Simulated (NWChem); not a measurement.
```csv
,SMILES,formula,geometry optimised at
A,[Pb]([OH])[OH],"PbH2O2, singlet",PBE0/def2-SVP
B,C(C=C=CF)Cl,C4H4ClF,PBE0/def2-SVP
C,C=C=C(C)C,C5H8,PBE0/def2-SVP
D,[F][Ge][SiH3],"GeSiH3F, singlet",PBE0/def2-SVP
```

Task: Rank by dipole moment, lowest first, as NWChem gives it at PBE/def2-SVP; def2 core potentials past Kr. Flexible species stand in one conformer each, which need not be the lowest.

Result: B (0.31 D), C (0.64 D), D (1.45 D), A (2.96 D)
